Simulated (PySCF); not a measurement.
# SiHSeF3 (SMILES F[Si](F)(F)[SeH]) at M06-2X/cc-pVDZ

Aim: the vertical ionisation energy of SiHSeF3 at M06-2X/cc-pVDZ, from 2 runs. The job is set up through a Python script.

The results are computed with PySCF 2.14.0.

## (1) The structure to begin with

The species is SiHSeF3 (6 atoms), meant as a singlet with charge 0. As SMILES, `F[Si](F)(F)[SeH]`. The shape comes from GFN2-xTB, which is rough for such elements, and wasn't checked as a minimum.

Bond lengths: F1–Si2 1.583 Å, Si2–F3 1.578 Å, Si2–F4 1.583 Å, Si2–Se5 2.208 Å, Se5–H6 1.443 Å. Angles: F1–Si2–F3 105.6°, F1–Si2–F4 103.2°, F1–Si2–Se5 115.5°, F3–Si2–F4 105.7°, F3–Si2–Se5 110.6°, F4–Si2–Se5 115.4°, Si2–Se5–H6 95.1°.

## (2) The energy at M06-2X/cc-pVDZ

Contents of input.py:

```python
from pyscf import gto, dft

mol = gto.Mole()
mol.atom = '''
F      0.201780    -0.409930     1.678620
Si     0.183830    -0.449690     0.095950
F     -0.114710    -1.950480    -0.287830
F      1.700060    -0.203710    -0.288180
Se    -1.269790     0.901590    -0.870600
H     -0.701170     2.112210    -0.327950
'''
mol.verbose = 3
mol.basis = 'cc-pvdz'
mol.spin = 0
mol.max_memory = 1860
mol.build()

mf = dft.RKS(mol, xc='m06-2x')
mf.conv_tol = 1e-10
mf.grids.level = 4
mf.kernel()
if not mf.converged:
    mf = mf.newton().run(mf.mo_coeff, mf.mo_occ)

e_tot = mf.e_tot
print(f'total energy: {e_tot:.8f} hartree')
```

Launch:

```bash
$ OMP_NUM_THREADS=1 python input.py
```

Standard output:

```text
converged SCF energy = -2991.26734341287
total energy: -2991.26734341 hartree
```

Run time: 19 s. Hardware: 1 thread of Intel Xeon Platinum 8375C at 2.90GHz (Ice Lake), shared host; peak memory 0.49 GiB.

## (3) The doublet cation, same level

Contents of input.py:

```python
from pyscf import gto, dft

mol = gto.M(
    atom='''
F      0.381309    -0.774655     3.172132
Si     0.347388    -0.849791     0.181319
F     -0.216770    -3.685873    -0.543920
F      3.212648    -0.384956    -0.544581
Se    -2.399555     1.703758    -1.645196
H     -1.325019     3.991498    -0.619736
''',
    max_memory=1860,
    basis='cc-pvdz',
    charge=1,
    spin=1,
    verbose=3,
    unit='bohr',
)

mf = dft.UKS(mol)
mf.xc = 'm06-2x'
mf.grids.level = 4
mf.conv_tol = 1e-10
mf.kernel()
if not mf.converged:
    mf = mf.newton().run(mf.mo_coeff, mf.mo_occ)

e_final = mf.e_tot
print(f'total energy: {e_final:.8f} hartree')
```

Launch:

```bash
$ OMP_NUM_THREADS=1 python input.py
```

Standard output:

```text
converged SCF energy = -2990.87500670111  <S^2> = 0.75443081  2S+1 = 2.0044259
total energy: -2990.87500670 hartree
```

Wall time 35 s (1 thread of Intel Xeon Platinum 8375C at 2.90GHz (Ice Lake), shared host); peak memory 0.51 GiB.

## (4) What came out

Level: M06-2X/cc-pVDZ.

| quantity | value |
| --- | --- |
| singlet SiHSeF3: total energy | -2991.26734 Eh |
| singlet SiHSeF3: dipole moment | 2.23 D |
| singlet SiHSeF3: HOMO energy | -9.29 eV |
| singlet SiHSeF3: LUMO energy | 0.48 eV |
| singlet SiHSeF3: HOMO–LUMO gap | 9.77 eV |
| doublet cation: total energy | -2990.87501 Eh |
| doublet cation: HOMO energy (highest over α and β) | -18.34 eV |
| doublet cation: LUMO energy (lowest over α and β) | -11.95 eV |
| doublet cation: ⟨S²⟩ | 0.754 |
| vertical ionisation energy (to the doublet cation) | 10.676 eV |

Removing an electron at fixed nuclei costs 10.68 eV (1030 kJ/mol). −ε(HOMO) before ionisation, 9.29 eV, is 1.38 eV below this ionisation energy. Mulliken charges (doublet cation) run from -0.22 on F4 to +0.96 on Si2.
